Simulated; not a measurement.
# Cs3CuTe3: a trial structure relaxed, part 2 of 3

Where does this trial cell of Cs3CuTe3 go when cell and atoms are let free?

DFT PBE, scalar-relativistic, plane waves, PAW.

## Step 3: Rough relaxation on the coarse mesh

input.yaml

```yaml
crystal:
  lattice:
    - [6.60311967, 0.0, 0.0]
    - [0.0, 6.60311967, 0.0]
    - [0.0, 0.0, 6.60311967]
  atoms:
    - { symbol: Cs, position: [0.0, 0.5, 0.5] }
    - { symbol: Cs, position: [0.5, 0.5, 0.0] }
    - { symbol: Cs, position: [0.5, 0.0, 0.5] }
    - { symbol: Cu, position: [0.5, 0.5, 0.5] }
    - { symbol: Te, position: [0.0, 0.5, 0.0] }
    - { symbol: Te, position: [0.5, 0.0, 0.0] }
    - { symbol: Te, position: [0.0, 0.0, 0.5] }
basis:
  ecutwfc: 420
kpoints:
  mp_grid: { grid: [4, 4, 4] }
hamiltonian:
  xc: pbe
scf:
  occupations: { method: gaussian, width: 0.1 }
  lower_state_search: "off"
output:
  forces: true
  stress: true
  eigenvalues: true
relax:
  adjacent_minimum: "off"
  f_tol: 0.04
  max_steps: 70
  cell: { stress_tol: 0.4 }
```

Started as:

```console
$ dft run input.yaml --threads 1 --pin off --max-ram 2048MiB --backend cpu --events-out ev --progress --plain --runs-dir out
```

The log of the run:

```text
Warning: RAYON_NUM_THREADS=1 ignored (pool sized by the plan → 1); use --threads N
Engine: dft, aarch64-unknown-linux-gnu
Pseudopotentials: kind: paw
Pseudopotential: Cs, paw, valence charge 9, recommended cutoff 420 eV (normal), Cs.paw
Pseudopotential: Cu, paw, valence charge 19, recommended cutoff 420 eV (normal), Cu.paw
Pseudopotential: Te, paw, valence charge 16, recommended cutoff 420 eV (normal), Te.paw
Functional definition: PBE
  parameter kappa = 0.804
  parameter beta = 0.06672455060314922
  exchange = pbe_x(kappa = kappa, mu = beta*pi^2/3)
  correlation = pbe_c(beta = beta)
Crystal: 7 atoms, lattice volume = 287.904 Å³
Basis set: ecut = 420 eV, 5575 PW (Γ), exchange–correlation on 90×90×90 points (8 copies of the dense FFT grid, shifted against one another)
Bands: 57, of which v1, the nominal top of the filled ones, is band 47 counted from 1 (46 counted from 0)
Symmetry: 48 space group operations
Space group: Pm-3m (ITA 221), of the structure as read, at distance tolerance 6.6e-5 Å
k-points: 10 of 64
Non-local potential: Cs, projectors of the file, l = 0: 3, l = 1: 2, l = 2: 2, l = 3: 2
Non-local potential: Cu, projectors of the file, l = 0: 3, l = 1: 2, l = 2: 3, l = 3: 1
Non-local potential: Te, projectors of the file, l = 0: 2, l = 1: 2, l = 2: 2, l = 3: 2
PAW form: soft (Blöchl's): semilocal exchange-correlation on the pseudo side does not see the compensation charge
PAW one-centre angular grid: Cs, 194 points (default); XC on 64 Gauss nodes
PAW one-centre angular grid: Cu, 590 points (default); XC on 64 Gauss nodes
PAW one-centre angular grid: Te, 590 points (default); XC on 64 Gauss nodes
Initial density: superposition of atomic densities (neutral atoms: chi_scale 0, normalization atom), corrected by the library's trained network
Initial wavefunctions: pseudopotential atomic-orbital guess
Functional: x = pbe(κ = 0.804, μ = 0.2195149727645171), c = pbe(β = 0.06672455060314922)
SCF iter   1: F=—  HF=-44574.208007 eV  |F-HF|=—  |Δ(HF+E_count)|=         —  Δρ=6.58e-3  dr2=5.34e-1  ethr=1.77e-3  ⟨swp⟩=10.2  Hψ=2614  notcnv=0  defer=6
preconditioner: auto → LDOS  [metal: Δε(μ)=0.027 eV  Ē_g=8.031 eV  σ=0.100 eV  W_gap=0.15  n_scr=56 (ndim 8)  ℏωp=15.5 eV  f_vac=0.075  D(μ)=10.82/eV (n_scr^D=80)  β→1.0]
SCF iter   2: F=—  HF=-44574.143778 eV  |F-HF|=—  |Δ(HF+E_count)|=   6.42e-2  Δρ=6.38e-3  dr2=7.00e-2  ethr=5.68e-4  ⟨swp⟩=2.5  Hψ=855  notcnv=0  defer=27
SCF iter   3: F=—  HF=-44574.199973 eV  |F-HF|=—  |Δ(HF+E_count)|=   5.62e-2  Δρ=1.55e-2  dr2=4.76e-1  ethr=7.44e-5  ⟨swp⟩=3.0  Hψ=1115  notcnv=0  defer=27  recentre
SCF iter   4: F=—  HF=-44574.127281 eV  |F-HF|=—  |Δ(HF+E_count)|=   7.27e-2  Δρ=1.39e-3  dr2=4.83e-3  ethr=7.44e-5  ⟨swp⟩=2.2  Hψ=1198  notcnv=0  defer=30
SCF iter   5: F=—  HF=-44574.126626 eV  |F-HF|=—  |Δ(HF+E_count)|=   6.55e-4  Δρ=3.01e-4  dr2=3.74e-4  ethr=5.13e-6  ⟨swp⟩=2.0  Hψ=606  notcnv=0  defer=30
SCF iter   6: F=—  HF=-44574.126579 eV  |F-HF|=—  |Δ(HF+E_count)|=   4.67e-5  Δρ=6.94e-5  dr2=2.37e-5  ethr=3.98e-7  ⟨swp⟩=2.0  Hψ=786  notcnv=0  defer=30
SCF iter   7: F=—  HF=-44574.126514 eV  |F-HF|=—  |Δ(HF+E_count)|=   6.52e-5  Δρ=2.49e-5  dr2=2.33e-6  ethr=2.52e-8  ⟨swp⟩=2.2  Hψ=906  notcnv=0  defer=30
SCF iter   8: F=—  HF=-44574.126514 eV  |F-HF|=—  |Δ(HF+E_count)|=   1.33e-7  Δρ=8.29e-6  dr2=7.88e-7  ethr=2.48e-9  ⟨swp⟩=2.0  Hψ=788  notcnv=0  defer=30
SCF iter   9: F=—  HF=-44574.126514 eV  |F-HF|=—  |Δ(HF+E_count)|=   6.24e-8  Δρ=4.88e-6  dr2=3.74e-7  ethr=8.38e-10  ⟨swp⟩=2.0  Hψ=615  notcnv=0  defer=30
SCF iter  10: F=-44574.126514 eV  HF=-44574.126514 eV  |F-HF|=5.55e-8  |Δ(HF+E_count)|=   3.55e-8  Δρ=2.19e-6  dr2=6.22e-8  ethr=1.06e-10  ⟨swp⟩=12.1  Hψ=2564  notcnv=0
SCF 1 converged in 10 iterations: F = -44574.126514 eV  dr2 = 6.22e-8
relax step   1: F+E_penalty+E_count = -44574.12651411 eV  Δ(F+E_penalty+E_count) = +0.000e0 eV  max|allowed force component| = 1.833e-28 eV/Å  Δτ_max = 0.0000 Å  P = +5.115 GPa  Ω = 287.904 Å³  (10 SCF iters, dr2 threshold 1.00e-7 eV, accepted)
Crystal: 7 atoms, lattice volume = 332.096 Å³
Basis set: ecut = 420 eV, 6451 PW (Γ), exchange–correlation on 90×90×90 points (8 copies of the dense FFT grid, shifted against one another)
Initial density: handed on by an earlier stage of this run
Initial wavefunctions: those handed on with the density
iter 1 solved again at ethr=3.19e-4 eV; its pass at ethr=3.10e-3 eV (dr2=3.00e-1 eV) is discarded
SCF iter   1: F=—  HF=-44575.174421 eV  |F-HF|=—  |Δ(HF+E_count)|=         —  Δρ=8.20e-3  dr2=2.99e-1  ethr=3.19e-4  ⟨swp⟩=2.3  Hψ=3111  notcnv=0
preconditioner: auto → LDOS  [metal: Δε(μ)=0.026 eV  Ē_g=7.905 eV  σ=0.100 eV  W_gap=0.15  n_scr=56 (ndim 8)  ℏωp=14.4 eV  f_vac=0.117  D(μ)=22.41/eV (n_scr^D=250)  β→1.0]
SCF iter   2: F=—  HF=-44576.074267 eV  |F-HF|=—  |Δ(HF+E_count)|=   9.00e-1  Δρ=1.96e-1  dr2=1.40e2  ethr=3.18e-4  ⟨swp⟩=3.1  Hψ=1257  notcnv=2  recentre
SCF iter   3: F=—  HF=-44575.162210 eV  |F-HF|=—  |Δ(HF+E_count)|=   9.12e-1  Δρ=7.26e-3  dr2=2.13e-1  ethr=3.18e-4  ⟨swp⟩=3.2  Hψ=1254  notcnv=0  defer=27
SCF iter   4: F=—  HF=-44575.152673 eV  |F-HF|=—  |Δ(HF+E_count)|=   9.54e-3  Δρ=6.34e-3  dr2=1.55e-1  ethr=2.26e-4  ⟨swp⟩=1.0  Hψ=624  notcnv=0  defer=27
SCF iter   5: F=—  HF=-44575.136738 eV  |F-HF|=—  |Δ(HF+E_count)|=   1.59e-2  Δρ=4.35e-3  dr2=6.21e-2  ethr=1.65e-4  ⟨swp⟩=1.0  Hψ=537  notcnv=0  defer=27
SCF iter   6: F=—  HF=-44575.130778 eV  |F-HF|=—  |Δ(HF+E_count)|=   5.96e-3  Δρ=3.07e-3  dr2=2.62e-2  ethr=6.60e-5  ⟨swp⟩=2.0  Hψ=630  notcnv=0  defer=27
SCF iter   7: F=—  HF=-44575.128063 eV  |F-HF|=—  |Δ(HF+E_count)|=   2.71e-3  Δρ=1.84e-3  dr2=1.42e-2  ethr=2.79e-5  ⟨swp⟩=2.0  Hψ=593  notcnv=0  defer=27
SCF iter   8: F=—  HF=-44575.126764 eV  |F-HF|=—  |Δ(HF+E_count)|=   1.30e-3  Δρ=9.23e-4  dr2=3.68e-3  ethr=1.51e-5  ⟨swp⟩=2.0  Hψ=586  notcnv=0  defer=27
SCF iter   9: F=—  HF=-44575.126553 eV  |F-HF|=—  |Δ(HF+E_count)|=   2.11e-4  Δρ=7.31e-4  dr2=1.97e-3  ethr=3.92e-6  ⟨swp⟩=1.0  Hψ=572  notcnv=0  defer=28
SCF iter  10: F=—  HF=-44575.126333 eV  |F-HF|=—  |Δ(HF+E_count)|=   2.20e-4  Δρ=1.86e-4  dr2=1.23e-4  ethr=2.10e-6  ⟨swp⟩=2.0  Hψ=626  notcnv=0  defer=28
SCF iter  11: F=—  HF=-44575.126317 eV  |F-HF|=—  |Δ(HF+E_count)|=   1.56e-5  Δρ=2.47e-5  dr2=5.30e-6  ethr=1.31e-7  ⟨swp⟩=2.0  Hψ=746  notcnv=0  defer=26
SCF iter  12: F=-44575.126316 eV  HF=-44575.126317 eV  |F-HF|=2.60e-7  |Δ(HF+E_count)|=   7.75e-7  Δρ=7.34e-6  dr2=3.36e-7  ethr=7.45e-10  ⟨swp⟩=9.9  Hψ=2983  notcnv=0
SCF 2 converged in 12 iterations: F = -44575.126316 eV  dr2 = 3.36e-7
relax step   2: F+E_penalty+E_count = -44575.12631646 eV  Δ(F+E_penalty+E_count) = -9.998e-1 eV  max|allowed force component| = 1.424e-28 eV/Å  Δτ_max = 0.0000 Å  P = +2.443 GPa  Ω = 332.096 Å³  energy of the carried Pulay correction = -3.004e-3 eV  (12 SCF iters, dr2 threshold 7.00e-7 eV, accepted)
Crystal: 7 atoms, lattice volume = 380.593 Å³
Basis set: ecut = 420 eV, 7441 PW (Γ), exchange–correlation on 90×90×90 points (8 copies of the dense FFT grid, shifted against one another)
iter 1 solved again at ethr=5.68e-4 eV; its pass at ethr=3.10e-3 eV (dr2=5.34e-1 eV) is discarded
SCF iter   1: F=—  HF=-44575.644731 eV  |F-HF|=—  |Δ(HF+E_count)|=         —  Δρ=7.18e-3  dr2=5.32e-1  ethr=5.68e-4  ⟨swp⟩=2.6  Hψ=3115  notcnv=0
preconditioner: auto → LDOS  [metal: Δε(μ)=0.009 eV  Ē_g=7.810 eV  σ=0.100 eV  W_gap=0.05  n_scr=80 (ndim 8)  ℏωp=13.5 eV  f_vac=0.158  D(μ)=28.31/eV (n_scr^D=304)  β→1.0]
SCF iter   2: F=—  HF=-44576.792595 eV  |F-HF|=—  |Δ(HF+E_count)|=    1.15e0  Δρ=1.99e-1  dr2=1.67e2  ethr=5.66e-4  ⟨swp⟩=3.0  Hψ=1190  notcnv=0  recentre
SCF iter   3: F=—  HF=-44575.631304 eV  |F-HF|=—  |Δ(HF+E_count)|=    1.16e0  Δρ=6.37e-3  dr2=3.53e-1  ethr=5.66e-4  ⟨swp⟩=3.0  Hψ=1250  notcnv=0  defer=24
SCF iter   4: F=—  HF=-44575.621519 eV  |F-HF|=—  |Δ(HF+E_count)|=   9.79e-3  Δρ=5.87e-3  dr2=2.38e-1  ethr=3.75e-4  ⟨swp⟩=1.0  Hψ=576  notcnv=0  defer=23
SCF iter   5: F=—  HF=-44575.601150 eV  |F-HF|=—  |Δ(HF+E_count)|=   2.04e-2  Δρ=4.16e-3  dr2=7.40e-2  ethr=2.53e-4  ⟨swp⟩=1.0  Hψ=544  notcnv=0  defer=23
SCF iter   6: F=—  HF=-44575.597784 eV  |F-HF|=—  |Δ(HF+E_count)|=   3.37e-3  Δρ=3.99e-3  dr2=9.25e-2  ethr=7.87e-5  ⟨swp⟩=1.8  Hψ=587  notcnv=0  defer=23
SCF iter   7: F=—  HF=-44575.595239 eV  |F-HF|=—  |Δ(HF+E_count)|=   2.54e-3  Δρ=3.68e-3  dr2=6.55e-2  ethr=7.87e-5  ⟨swp⟩=1.0  Hψ=544  notcnv=0  defer=23
SCF iter   8: F=—  HF=-44575.590193 eV  |F-HF|=—  |Δ(HF+E_count)|=   5.05e-3  Δρ=2.44e-3  dr2=1.63e-2  ethr=6.97e-5  ⟨swp⟩=1.0  Hψ=544  notcnv=0  defer=23
SCF iter   9: F=—  HF=-44575.588792 eV  |F-HF|=—  |Δ(HF+E_count)|=   1.40e-3  Δρ=1.28e-3  dr2=6.46e-3  ethr=1.73e-5  ⟨swp⟩=2.0  Hψ=708  notcnv=0  defer=20
SCF iter  10: F=—  HF=-44575.588147 eV  |F-HF|=—  |Δ(HF+E_count)|=   6.45e-4  Δρ=2.90e-4  dr2=7.04e-4  ethr=6.87e-6  ⟨swp⟩=2.0  Hψ=605  notcnv=0  defer=20
SCF iter  11: F=—  HF=-44575.588119 eV  |F-HF|=—  |Δ(HF+E_count)|=   2.88e-5  Δρ=4.61e-5  dr2=5.77e-6  ethr=7.49e-7  ⟨swp⟩=2.0  Hψ=664  notcnv=0  defer=20
SCF iter  12: F=—  HF=-44575.587947 eV  |F-HF|=—  |Δ(HF+E_count)|=   1.72e-4  Δρ=1.48e-5  dr2=7.22e-7  ethr=6.14e-9  ⟨swp⟩=2.1  Hψ=978  notcnv=0  defer=20
SCF iter  13: F=-44575.587946 eV  HF=-44575.587947 eV  |F-HF|=5.96e-8  |Δ(HF+E_count)|=   3.61e-8  Δρ=3.65e-6  dr2=1.11e-7  ethr=7.45e-10  ⟨swp⟩=12.1  Hψ=2952  notcnv=0
SCF 3 converged in 13 iterations: F = -44575.587946 eV  dr2 = 1.11e-7
relax step   3: F+E_penalty+E_count = -44575.58794648 eV  Δ(F+E_penalty+E_count) = -4.616e-1 eV  max|allowed force component| = 2.106e-29 eV/Å  Δτ_max = 0.0000 Å  P = +0.744 GPa  Ω = 380.593 Å³  energy of the carried Pulay correction = -5.849e-3 eV  (13 SCF iters, dr2 threshold 7.00e-7 eV, accepted)
[... 15 lines left out ...]
relax step   4: F+E_penalty+E_count = -44575.64793843 eV  Δ(F+E_penalty+E_count) = -5.999e-2 eV  max|allowed force component| = 5.545e-28 eV/Å  Δτ_max = 0.0000 Å  P = +0.021 GPa  Ω = 406.550 Å³  energy of the carried Pulay correction = -7.211e-3 eV  (10 SCF iters, dr2 threshold 7.00e-7 eV, accepted)
Basis set: ecut = 420 eV, 8025 PW (Γ), exchange–correlation on 100×100×100 points (8 copies of the dense FFT grid, shifted against one another)
Initial wavefunctions: pseudopotential atomic-orbital guess (no wavefunctions were taken with the density)
iter 1 solved again at ethr=3.68e-6 eV; its pass at ethr=3.10e-3 eV (dr2=3.46e-3 eV) is discarded
SCF iter   1: F=—  HF=-44575.542785 eV  |F-HF|=—  |Δ(HF+E_count)|=         —  Δρ=1.46e-3  dr2=3.41e-3  ethr=3.68e-6  ⟨swp⟩=3.2  Hψ=3728  notcnv=0
preconditioner: auto → LDOS  [metal: Δε(μ)=0.017 eV  Ē_g=7.679 eV  σ=0.100 eV  W_gap=0.09  n_scr=80 (ndim 8)  ℏωp=13.0 eV  f_vac=0.177  D(μ)=28.69/eV (n_scr^D=304)  β→1.0]
SCF iter   2: F=—  HF=-44575.719335 eV  |F-HF|=—  |Δ(HF+E_count)|=   1.77e-1  Δρ=6.19e-3  dr2=1.25e-1  ethr=3.63e-6  ⟨swp⟩=3.0  Hψ=1185  notcnv=0  recentre
SCF iter   3: F=—  HF=-44575.641998 eV  |F-HF|=—  |Δ(HF+E_count)|=   7.73e-2  Δρ=1.35e-3  dr2=6.19e-3  ethr=3.63e-6  ⟨swp⟩=3.0  Hψ=1223  notcnv=0  defer=7
SCF iter   4: F=—  HF=-44575.704618 eV  |F-HF|=—  |Δ(HF+E_count)|=   6.26e-2  Δρ=7.17e-4  dr2=4.10e-3  ethr=3.63e-6  ⟨swp⟩=2.0  Hψ=669  notcnv=0  defer=7
SCF iter   5: F=—  HF=-44575.706297 eV  |F-HF|=—  |Δ(HF+E_count)|=   1.68e-3  Δρ=7.51e-4  dr2=4.43e-3  ethr=3.63e-6  ⟨swp⟩=1.0  Hψ=543  notcnv=0  defer=7
SCF iter   6: F=—  HF=-44575.705693 eV  |F-HF|=—  |Δ(HF+E_count)|=   6.03e-4  Δρ=7.62e-4  dr2=3.60e-3  ethr=3.63e-6  ⟨swp⟩=1.0  Hψ=543  notcnv=0  defer=7
SCF iter   7: F=—  HF=-44575.705886 eV  |F-HF|=—  |Δ(HF+E_count)|=   1.93e-4  Δρ=3.22e-4  dr2=4.01e-4  ethr=3.63e-6  ⟨swp⟩=1.1  Hψ=545  notcnv=0  defer=7
SCF iter   8: F=—  HF=-44575.705942 eV  |F-HF|=—  |Δ(HF+E_count)|=   5.55e-5  Δρ=3.94e-5  dr2=3.09e-6  ethr=4.27e-7  ⟨swp⟩=2.0  Hψ=624  notcnv=0  defer=7
SCF iter   9: F=—  HF=-44575.705637 eV  |F-HF|=—  |Δ(HF+E_count)|=   3.05e-4  Δρ=1.17e-5  dr2=1.11e-6  ethr=3.29e-9  ⟨swp⟩=2.0  Hψ=1013  notcnv=0  defer=7
SCF iter  10: F=—  HF=-44575.705642 eV  |F-HF|=—  |Δ(HF+E_count)|=   5.74e-6  Δρ=1.48e-5  dr2=7.57e-7  ethr=1.18e-9  ⟨swp⟩=2.0  Hψ=800  notcnv=0  defer=7
SCF iter  11: F=—  HF=-44575.705642 eV  |F-HF|=—  |Δ(HF+E_count)|=   5.56e-8  Δρ=8.06e-6  dr2=3.08e-7  ethr=8.06e-10  ⟨swp⟩=2.0  Hψ=659  notcnv=0  defer=7
SCF iter  12: F=—  HF=-44575.705642 eV  |F-HF|=—  |Δ(HF+E_count)|=   2.27e-7  Δρ=2.08e-6  dr2=2.66e-8  ethr=3.27e-10  ⟨swp⟩=2.0  Hψ=630  notcnv=0  defer=7
SCF iter  13: F=-44575.705642 eV  HF=-44575.705642 eV  |F-HF|=3.12e-9  |Δ(HF+E_count)|=   2.11e-7  Δρ=7.78e-7  dr2=4.07e-9  ethr=4.77e-12  ⟨swp⟩=13.4  Hψ=2849  notcnv=0
SCF 5 converged in 13 iterations: F = -44575.705642 eV  dr2 = 4.07e-9
relax step   5: F+E_penalty+E_count = -44575.70564239 eV  Δ(F+E_penalty+E_count) = -5.770e-2 eV  max|allowed force component| = 1.641e-28 eV/Å  Δτ_max = 0.0000 Å  P = +0.348 GPa  Ω = 406.550 Å³  stress off target by 3.48e-1 GPa  SCF on the basis re-selected at this cell (its energy is not comparable with the rows above)  (13 SCF iters)
basis re-selected at this cell: Δ(F+E_penalty+E_count) = -5.770e-2 eV, ΔP = +0.327 GPa vs the last step (what re-selecting the basis moved, of the pressure what is left beyond the Pulay correction that the steps carried, after the strain that the cell walked since its last selection, with what the two solves' SCF thresholds leave and, on support functions, any second-order correction that the steps lacked; it is no measure of the basis error at this ecutwfc). The dense FFT grid was sized anew with the basis: this SCF ran on 50×50×50 points, the steps before it on 45×45×45, so part of this shift can come from that change (see relax.cell in the input reference). This SCF's stress stands 3.48e-1 GPa from its target on what of the cell is left free (relax.cell.stress_tol is 4.00e-1 GPa) and its largest allowed force component is 1.64e-28 eV/Å (relax.f_tol is 4.00e-2 eV/Å): within both
SCF converged after 13 iterations
Free energy (F): -44575.705642 eV
Harris-Foulkes:  -44575.705642 eV  (|F-HF|=3.12e-9)
Internal energy: -44575.563618 eV  (E = F + TS)
E sigma→0 (E₀):  -44575.634630 eV
Entropy (-TS):   -0.142024 eV (-20.289 meV/atom)
Fermi energy:    2.259339 eV
--- Per-component energies (eV) ---
  E_band       = -1801.761181
  E_kinetic    = 1268.406899
  E_local      = -13192.136856  (includes V_loc(G=0)·N_el)
  E_nonlocal   = -437.079710
  E_hartree    = 6516.962082
  E_xc         = -978.008166
  E_vxc        = -796.940581  (∫ρ·V_xc dr)
  E_paw        = -30862.792321  (= ΣΔE_a)
  E_vpaw       = -1677.929297  (= ΣTr[D̂ρ^β])
  E_aug_tail   = -0.000208  (compensation charges beyond the density's cutoff)
  E_ewald      = -6890.915337
  E_smearing   = -0.142024  (= −TS)
  E_closure    = 0.000000  (closes the sum)
  Σ components = -44575.705642   (vs F -44575.705642, Δ=0.00e0)
--- Forces (eV/Å), atoms counted from 1 ---
  atom   1  Cs     0.00000000     0.00000000     0.00000000
  atom   2  Cs    -0.00000000    -0.00000000    -0.00000000
  atom   3  Cs     0.00000000     0.00000000    -0.00000000
  atom   4  Cu     0.00000000    -0.00000000    -0.00000000
  atom   5  Te    -0.00000000    -0.00000000     0.00000000
  atom   6  Te     0.00000000     0.00000000    -0.00000000
  atom   7  Te    -0.00000000     0.00000000     0.00000000
  max |Σ_I F_I| component: 2.06e-28 eV/Å
--- Stress (GPa, compression-positive) ---
        0.348091       0.000000      -0.000000
        0.000000       0.348091       0.000000
       -0.000000       0.000000       0.348091
  P = ⅓ Tr σ = 0.3481 GPa (3.481 kbar)
--- Band table (eV; the first three rows and the last of 10) ---
  k-point 0: bands = ["-107.9155", "-65.3308", "-65.3308", "-65.3308", "-33.1462", "-33.1462", "-33.1462", "-33.1090", "-33.1090", "-33.1090", "-33.1089", "-33.1089", "-33.1089", "-33.0050", "-33.0050", "-33.0049", "-33.0011", "-33.0011", "-33.0011", "-18.4961", "-18.4816", "-18.4816", "-6.9715", "-6.8871", "-6.8871", "-5.5198", "-5.5198", "-5.5198", "-5.3943", "-5.3943", "-5.3943", "-5.3381", "-5.3381", "-5.3381", "1.5215", "1.7444", "1.7444", "1.7677", "1.7677", "1.7677", "1.8699", "1.8699", "1.8699", "2.3124", "2.3124", "2.3124", "2.4093", "2.4093", "2.4093", "6.0826", "6.0826", "6.0826", "6.5098", "6.8026", "6.8026", "6.8026", "7.5802"]
  k-point 1: bands = ["-107.9155", "-65.3308", "-65.3308", "-65.3308", "-33.1462", "-33.1462", "-33.1462", "-33.1090", "-33.1090", "-33.1090", "-33.1089", "-33.1089", "-33.1089", "-33.0050", "-33.0050", "-33.0049", "-33.0011", "-33.0011", "-33.0011", "-18.4942", "-18.4834", "-18.4815", "-7.0259", "-6.9626", "-6.9088", "-5.5054", "-5.5054", "-5.4662", "-5.3994", "-5.3994", "-5.3472", "-5.3472", "-5.2575", "-5.2534", "1.5230", "1.7415", "1.7600", "1.7600", "1.7638", "1.7679", "1.8737", "1.8935", "1.8935", "1.9862", "2.1866", "2.2796", "2.2796", "2.3690", "2.3690", "5.8514", "6.0793", "6.0793", "6.1913", "6.9842", "7.0366", "7.0366", "7.2859"]
  k-point 2: bands = ["-107.9155", "-65.3308", "-65.3308", "-65.3308", "-33.1462", "-33.1462", "-33.1462", "-33.1090", "-33.1089", "-33.1089", "-33.1089", "-33.1089", "-33.1089", "-33.0050", "-33.0050", "-33.0049", "-33.0011", "-33.0011", "-33.0011", "-18.4912", "-18.4863", "-18.4814", "-7.0858", "-7.0285", "-6.9152", "-5.4866", "-5.4866", "-5.4533", "-5.4098", "-5.4098", "-5.3554", "-5.3554", "-5.1426", "-5.1189", "1.3858", "1.6694", "1.7535", "1.7535", "1.7554", "1.7632", "1.7681", "1.9201", "1.9201", "2.0247", "2.0496", "2.2372", "2.2372", "2.3365", "2.3365", "5.2738", "6.0485", "6.0485", "6.3653", "6.9619", "7.4900", "7.4900", "7.4984"]
  k-point 9: bands = ["-107.9155", "-65.3308", "-65.3308", "-65.3308", "-33.1462", "-33.1462", "-33.1462", "-33.1089", "-33.1089", "-33.1089", "-33.1089", "-33.1089", "-33.1089", "-33.0050", "-33.0050", "-33.0050", "-33.0011", "-33.0011", "-33.0011", "-18.4861", "-18.4861", "-18.4861", "-7.1783", "-7.1783", "-7.1783", "-5.6081", "-5.3665", "-5.3665", "-5.2854", "-5.2854", "-5.2854", "-4.9937", "-4.9937", "-4.9937", "1.2793", "1.3396", "1.3396", "1.3396", "1.7884", "1.7884", "1.7884", "1.7924", "1.7924", "1.7924", "1.8130", "1.8130", "2.3767", "2.3767", "2.4624", "5.2147", "5.2147", "5.2147", "7.6243", "7.6243", "7.6243", "8.2666", "8.4518"]
--- Relaxed structure (4 steps of the walk, 4 accepted, 1 SCFs on fresh bases) ---
  F+E_penalty+E_count = -44575.70564239 eV   max|allowed force component| = 1.641e-28 eV/Å   (the final SCF, on the basis selected at the relaxed cell)
  cell:  # Å, volume = 406.5499 Å³
    - [7.408062080617333, -4.513898307157584e-34, -5.1358131850326285e-33]
    - [5.757728062907673e-34, 7.408062080617333, -2.5679065925163143e-34]
    - [-3.0814879110195774e-33, -2.5679065925163143e-34, 7.408062080617333]
  atoms:
    - { symbol: Cs, position: [2.5416931147469843e-33, 0.5000000000000001, 0.5000000000000001] }
    - { symbol: Cs, position: [0.5000000000000001, 0.5000000000000001, 2.7778066827743934e-35] }
    - { symbol: Cs, position: [0.5000000000000001, -1.8611304774657985e-34, 0.5000000000000001] }
    - { symbol: Cu, position: [0.5000000000000001, 0.5000000000000001, 0.5000000000000001] }
    - { symbol: Te, position: [2.8611408832582325e-34, 0.5000000000000001, -1.1111226731048058e-35] }
    - { symbol: Te, position: [0.5000000000000001, -2.250023413063622e-34, -5.000052029008764e-35] }
    - { symbol: Te, position: [-5.305610764121466e-34, 6.69451410550487e-34, 0.5000000000000001] }
```

Run time: 2.6 min. Hardware: 1 thread of Arm Neoverse N1, shared host; peak memory 0.67 GiB.

Step by step:

```csv
step,E - E(step 1) (eV/cell),largest force component (eV/Å),pressure (GPa),volume (Å³)
1,0.0000,0.0000,5.11,287.90
2,-0.9998,0.0000,2.44,332.10
3,-1.4614,0.0000,0.74,380.59
4,-1.5214,0.0000,0.02,406.55
5,-1.5791,0.0000,0.35,406.55
```

Step 1 is the start. Step 5 repeats the geometry before it on a plane-wave basis chosen anew for that cell, so its energy need not be comparable with the rows above.

|  | before | after | change |
| --- | --- | --- | --- |
| a (Å) | 6.603 | 7.408 | +12.2 % |
| b (Å) | 6.603 | 7.408 | +12.2 % |
| c (Å) | 6.603 | 7.408 | +12.2 % |
| volume (Å³/atom) | 41.13 | 58.08 | +41.2 % |
| shortest distance (Å) | 3.302 | 3.704 | +12.2 % |
| space group (0.01 Å) | Pm-3m | Pm-3m | same |

The run keeps the 48 symmetry operations of the start, so it could not have lowered the symmetry.

[end of part 2 of 3]
